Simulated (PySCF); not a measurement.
**C2H5AsO: runs on many settings**

Which settings matter for C2H5AsO (`O=CC[AsH2]`)?

Programs: PySCF 2.14.0, with density-fitted response routines of our own. Each step states its level of theory. These are calculated values for one molecule in the gas phase, unless marked as measured. Atoms count from 0, in the outputs and in this text.

## (1) The starting structure

9 atoms, charge 0, multiplicity 1; geometry from: GFN2-xTB.

Bonds of the start (Å): O0–C1 1.20, C1–C2 1.49, C2–As3 1.99, C1–H4 1.11, C2–H5 1.10, C2–H6 1.10, As3–H7 1.49, As3–H8 1.49.

## (2) J couplings: PBE0/pcseg-1

Job settings and geometry (Å):

```
{"job": {"kind": "j", "xc": "PBE0", "basis": "pcseg-1", "scf": {"damp": 0.1}}, "charge": 0, "multiplicity": 1}
O     -0.539240    -1.602856    -0.372545
C     -1.004757    -0.500947    -0.313288
C     -0.241912     0.728356     0.050750
As     1.679386     0.386278     0.423050
H     -2.078382    -0.326819    -0.536440
H     -0.346471     1.457140    -0.760314
H     -0.716968     1.185182     0.925731
H      1.853929    -0.529083    -0.744345
H      1.407977    -0.791258     1.302221
```

With the program's defaults for keys left out, this is: PBE0/pcseg-1 indirect spin-spin coupling, non-relativistic, gas phase.

The run is started by

```
OMP_NUM_THREADS=1 python probes_run.py task.json out
```

This one command runs all jobs of the session in turn.

Log:

```text
damping 0.10 in the first 6 cycles
final grid: 73560 points
cycle   1  E = -2389.4572786682  dE = -3.424e-01  |g| = 6.820e-01  |ddm| = 2.967e+00
cycle   2  E = -2389.2377982301  dE =  2.195e-01  |g| = 1.268e+00  |ddm| = 1.904e+00
cycle   3  E = -2388.9093179305  dE =  3.285e-01  |g| = 1.806e+00  |ddm| = 2.508e+00
cycle   4  E = -2386.9320618962  dE =  1.977e+00  |g| = 3.218e+00  |ddm| = 7.523e+00
cycle   5  E = -2386.1923190810  dE =  7.397e-01  |g| = 3.771e+00  |ddm| = 8.232e+00
cycle   6  E = -2375.2446825700  dE =  1.095e+01  |g| = 5.313e+00  |ddm| = 1.384e+01
cycle   7  E = -2341.3363352965  dE =  3.391e+01  |g| = 1.029e+01  |ddm| = 1.850e+01
cycle   8  E = -2379.3289817914  dE = -3.799e+01  |g| = 4.871e+00  |ddm| = 1.880e+01
cycle   9  E = -2386.7191104414  dE = -7.390e+00  |g| = 2.484e+00  |ddm| = 1.268e+01
cycle  10  E = -2385.4356913117  dE =  1.283e+00  |g| = 3.447e+00  |ddm| = 6.880e+00
cycle  11  E = -2389.4646990972  dE = -4.029e+00  |g| = 6.012e-01  |ddm| = 5.410e+00
cycle  12  E = -2389.5209108377  dE = -5.621e-02  |g| = 3.164e-01  |ddm| = 4.878e-01
cycle  13  E = -2389.5451674495  dE = -2.426e-02  |g| = 2.171e-01  |ddm| = 4.126e-01
cycle  14  E = -2389.5548351924  dE = -9.668e-03  |g| = 5.958e-02  |ddm| = 1.951e-01
cycle  15  E = -2389.5557069976  dE = -8.718e-04  |g| = 1.438e-02  |ddm| = 6.624e-02
cycle  16  E = -2389.5557609625  dE = -5.396e-05  |g| = 1.576e-03  |ddm| = 1.420e-02
cycle  17  E = -2389.5557616519  dE = -6.894e-07  |g| = 3.852e-04  |ddm| = 2.281e-03
cycle  18  E = -2389.5557616819  dE = -3.004e-08  |g| = 1.068e-04  |ddm| = 4.843e-04
cycle  19  E = -2389.5557616845  dE = -2.608e-09  |g| = 3.621e-05  |ddm| = 1.819e-04
cycle  20  E = -2389.5557616849  dE = -4.038e-10  |g| = 1.135e-05  |ddm| = 5.829e-05
converged SCF energy = -2389.5557616849

Indirect spin-spin couplings (Hz)
  i      j    bonds     total        FC       PSO       DSO        SD
  0 O    1 C    1      7.762    -8.941    19.452    -0.078    -2.671
  0 O    2 C    2     -2.786    -4.734     2.053     0.017    -0.122
  0 O    4 H    2     -2.516    -5.277     3.001     0.362    -0.602
  0 O    5 H    3     -3.049    -3.651     0.424     0.236    -0.058
  0 O    6 H    3     -3.104    -3.660     0.399     0.232    -0.075
  0 O    7 H    4     -0.261    -0.107     0.128    -0.291     0.009
  0 O    8 H    4     -0.307    -0.166     0.119    -0.272     0.012
  1 C    2 C    1     47.764    49.005    -2.113     0.312     0.561
  1 C    4 H    1    168.551   168.274    -1.103     1.093     0.287
  1 C    5 H    2     -4.107    -4.280    -0.114     0.130     0.156
  1 C    6 H    2     -4.275    -4.476    -0.093     0.133     0.162
  1 C    7 H    3      3.198     3.207    -0.179     0.214    -0.045
  1 C    8 H    3      2.817     2.833    -0.170     0.197    -0.043
  2 C    4 H    2     28.955    29.033    -0.023    -0.070     0.015
  2 C    5 H    1    141.715   139.330     0.922     1.178     0.285
  2 C    6 H    1    141.499   139.103     0.929     1.181     0.286
  2 C    7 H    2     -3.629    -3.726     0.144    -0.085     0.038
  2 C    8 H    2     -3.634    -3.722     0.135    -0.081     0.035
  4 H    5 H    3      0.561     0.127     0.409    -0.091     0.117
  4 H    6 H    3      0.534     0.118     0.435    -0.131     0.112
  4 H    7 H    4     -0.975    -0.702     0.868    -1.129    -0.012
  4 H    8 H    4     -1.013    -0.719     0.862    -1.143    -0.013
  5 H    6 H    2    -17.102   -18.139     1.972    -1.304     0.368
  5 H    7 H    3      0.638     0.751     0.285    -0.417     0.020
  5 H    8 H    3      7.407     9.693     1.126    -3.429     0.017
  6 H    7 H    3      7.283     9.559     1.120    -3.414     0.018
  6 H    8 H    3      1.155     1.126     0.230    -0.228     0.027
  7 H    8 H    2    -16.462   -16.347     0.331    -0.570     0.123
```

Run time: 15 s. Hardware: 1 thread of Arm Neoverse V1, shared host; peak memory 0.54 GiB.

This basis has no tight s functions, so the Fermi-contact terms are rough.

A choice of the couplings up to four bonds, sorted by the number of bonds, with means over like pairs; isotopes 13C, 1H, 17O:

```tsv
pair	bonds	J (Hz)	Fermi contact (Hz)	dihedral (°)
C1–H4	1	168.6	168.3	–
C2–H5	1	141.6	139.2	–
C1–C2	1	47.8	49.0	–
O0–C1	1	7.8	-8.9	–
C2–H4	2	29.0	29.0	–
H5–H6	2	-17.1	-18.1	–
H7–H8	2	-16.5	-16.3	–
C1–H5	2	-4.2	-4.4	–
C2–H7	2	-3.6	-3.7	–
O0–C2	2	-2.8	-4.7	–
O0–H4	2	-2.5	-5.3	–
H5–H7	3	4.1	5.3	–
O0–H5	3	-3.1	-3.7	124
C1–H7	3	3.0	3.0	43
```

Means hide unlike values in this fixed geometry: H5–H7 from 0.6 to 7.4 Hz. They hold only if the pairs exchange fast.

The response was solved for the nuclei of C, H, O alone, so couplings that need other nuclei can be missing.

Quadrupole couplings from the field gradients of the same density:

```tsv
atom	isotope	eQq/h (MHz)	η
As3	75As	-184.8	0.34
O0	17O	12.1	0.48
```

## (3) Nuclear shieldings: B3LYP/3-21G

The job, as its differences from that of step 2:

```diff
@@ -1,2 +1,2 @@
-{"job": {"kind": "j", "xc": "PBE0", "basis": "pcseg-1", "scf": {"damp": 0.1}}, "charge": 0, "multiplicity": 1}
+{"job": {"kind": "nmr", "xc": "B3LYP", "basis": "3-21G", "pop": true}, "charge": 0, "multiplicity": 1}
 O     -0.539240    -1.602856    -0.372545
```

With the program's defaults for keys left out, this is: GIAO B3LYP/3-21G NMR shielding, non-relativistic, gas phase.

Log:

```text
coarse grid: 35232 points
cycle   1  E = -2378.5823549429  dE = -1.601e+00  |g| = 7.785e-01  |ddm| = 2.947e+00
cycle   2  E = -2378.0959120637  dE =  4.864e-01  |g| = 1.739e+00  |ddm| = 2.938e+00
cycle   3  E = -2378.7081451528  dE = -6.122e-01  |g| = 1.239e-01  |ddm| = 2.310e+00
cycle   4  E = -2378.7114034989  dE = -3.258e-03  |g| = 6.902e-02  |ddm| = 2.466e-01
cycle   5  E = -2378.7125701067  dE = -1.167e-03  |g| = 1.441e-02  |ddm| = 9.482e-02
cycle   6  E = -2378.7126240063  dE = -5.390e-05  |g| = 3.697e-03  |ddm| = 1.783e-02
cycle   7  E = -2378.7126270059  dE = -3.000e-06  |g| = 8.044e-04  |ddm| = 4.492e-03
final grid: 73560 points
cycle   8  E = -2378.7126340365  dE =  3.975e-07  |g| = 1.711e-03  |ddm| = 3.356e-03
cycle   9  E = -2378.7126318621  dE =  2.174e-06  |g| = 3.796e-03  |ddm| = 5.404e-03
cycle  10  E = -2378.7126345994  dE = -2.737e-06  |g| = 1.163e-04  |ddm| = 3.619e-03
cycle  11  E = -2378.7126346034  dE = -4.035e-09  |g| = 9.055e-06  |ddm| = 1.674e-04
cycle  12  E = -2378.7126346035  dE = -1.364e-11  |g| = 3.518e-06  |ddm| = 1.881e-05
converged SCF energy = -2378.7126346035

GIAO shielding tensors (ppm)
atom      isotropic    diamagn.    paramagn.     s11        s22        s33       span
  0 O     -307.176     401.516    -708.692   -916.636   -384.792    379.900   1296.536
  1 C       32.366     244.910    -212.544    -52.879     20.780    129.199    182.078
  2 C      174.746     252.032     -77.286    153.209    161.838    209.191     55.982
  3 As    2039.419    2865.606    -826.187   1946.384   2065.691   2106.181    159.797
  4 H       22.481      27.529      -5.049     18.568     20.966     27.908      9.340
  5 H       30.760      31.231      -0.471     26.510     29.017     36.752     10.242
  6 H       30.761      31.223      -0.462     26.513     28.993     36.776     10.263
  7 H       29.761      29.874      -0.113     23.061     25.146     41.077     18.016
  8 H       29.814      29.877      -0.063     23.116     25.151     41.176     18.060
```

Wall time 6.7 s (1 thread of Arm Neoverse V1, shared host); peak memory 0.46 GiB.

Shifts follow as δ = σ(reference) − σ, with reference shieldings (ppm) from runs at the same level and on the same kind of geometry: 1H TMS 33.35, 13C TMS 205.3, 17O H2O 327.8. The references are single molecules in the gas phase, so shifts against H2O, NH3, PH3, H3PO4 or CFCl3 are not on the usual liquid scales and can be off by tens of ppm. Atoms listed in one row are averaged.

```tsv
atoms	environment	σ (ppm)	δ (ppm)
C1	aldehyde carbonyl carbon	32.4	172.9
C2	sp3 CH2 bonded to As, α to a carbonyl	174.7	30.5
H4	hydrogen on an aldehyde carbonyl carbon	22.48	10.87
H7, H8	hydrogen on an arsenic bonded to C	29.79	3.56
H5, H6	hydrogen on an sp3 CH2 bonded to As, α to a carbonyl	30.76	2.59
O0	aldehyde oxygen	-307.2	635.0
As3	arsenic bonded to C, 2 H	2039	–
```

The run also stored atomic charges by several schemes (e):

```tsv
atoms	Mulliken	IAO	Hirshfeld	ESP fit
O0	-0.40	-0.32	-0.18	-0.44
C1	0.28	0.21	0.12	0.51
C2	-0.82	-0.51	-0.11	-0.12
As3	0.36	0.26	0.13	-0.22
```

Mayer bond orders: O0–C1 1.93, C1–C2 0.84, C2–As3 0.86.

Orbitals, density, ELF and potential are computed afterwards from the orbital file.

Frontier orbitals at B3LYP/3-21G, with the share of their density that lies nearest to each atom:

```tsv
orbital	energy (eV)	lies on
HOMO	-6.89	As3 38 %; O0 25 %; C2 10 %
LUMO	-0.51	C1 45 %; O0 37 %; H4 7 %
```

ELF in a plane through or near 5 of the atoms.

Values, 10 rows by 14 columns:
```
0.00 0.00 0.00 0.00 0.00 0.00 0.00 0.00 0.00 0.00 0.00 0.00 0.00 0.00
0.00 0.00 0.00 0.00 0.01 0.00 0.00 0.00 0.00 0.00 0.00 0.00 0.00 0.00
0.00 0.00 0.18 0.85 0.88 0.31 0.02 0.05 0.07 0.01 0.00 0.00 0.00 0.00
0.00 0.19 0.90 0.98 0.92 0.76 0.34 0.52 0.50 0.21 0.02 0.00 0.00 0.00
0.00 0.28 0.79 0.65 0.72 0.38 0.85 0.52 0.54 0.13 0.02 0.03 0.00 0.00
0.00 0.01 0.09 0.41 0.30 0.42 0.22 0.49 0.14 0.90 1.00 0.91 0.11 0.00
0.00 0.00 0.00 0.05 0.16 0.05 0.34 0.78 0.79 0.55 0.92 0.78 0.03 0.00
0.00 0.00 0.00 0.00 0.01 0.01 0.68 0.86 0.92 0.29 0.01 0.02 0.00 0.00
0.00 0.00 0.00 0.00 0.00 0.00 0.04 0.38 0.43 0.03 0.00 0.00 0.00 0.00
0.00 0.00 0.00 0.00 0.00 0.00 0.00 0.00 0.00 0.00 0.00 0.00 0.00 0.00
```
The map spans 9.4 Å across and 8.6 Å up, centred on the molecule. Atoms in the plane (x, y in Å): O0 (0.4, -1.7), C1 (1.0, -0.6), C2 (0.3, 0.7), As3 (-1.7, 0.6), H4 (2.1, -0.6).

log10 of the density (e/Å³) in the same plane.

Ten even steps from ' ' (-4.0) to '@' (2.5):
```
                                                        
                                                        
            ............                                
        ..::::::::::::::::..::::......                  
    ....::------------------------::::....              
    ..::----========================--::..              
  ..::----====++++++++++==++++++++==----::..            
....::--====++******++++++******++++==--::....          
....::--==++++##@@@@##++++**####**++====--::::..        
  ..::----==++**%%%%##++++********++++====----::..      
  ..::::--====++++++++++++++++************++==--::..    
    ..::::--====++++======++++**%%%%******++==--::..    
      ..::----==========++**********++++++==--::....    
        ..::::--------==++**##%%****======----::..      
          ....::::::--==++****##**++==----::::..        
                ....::--==++++++++==--::....            
                      ..::--======--::..                
                          ..::::::..                    
                                                        
                                                        
```
The map spans 9.4 Å across and 8.6 Å up, centred on the molecule. Atoms in the plane (x, y in Å): O0 (0.4, -1.7), C1 (1.0, -0.6), C2 (0.3, 0.7), As3 (-1.7, 0.6), H4 (2.1, -0.6).

On the surface of density 0.002 e/bohr³ the electrostatic potential runs from -1.64 V near O0 to 1.21 V near H5.

(Continued in part 2 of 2.)
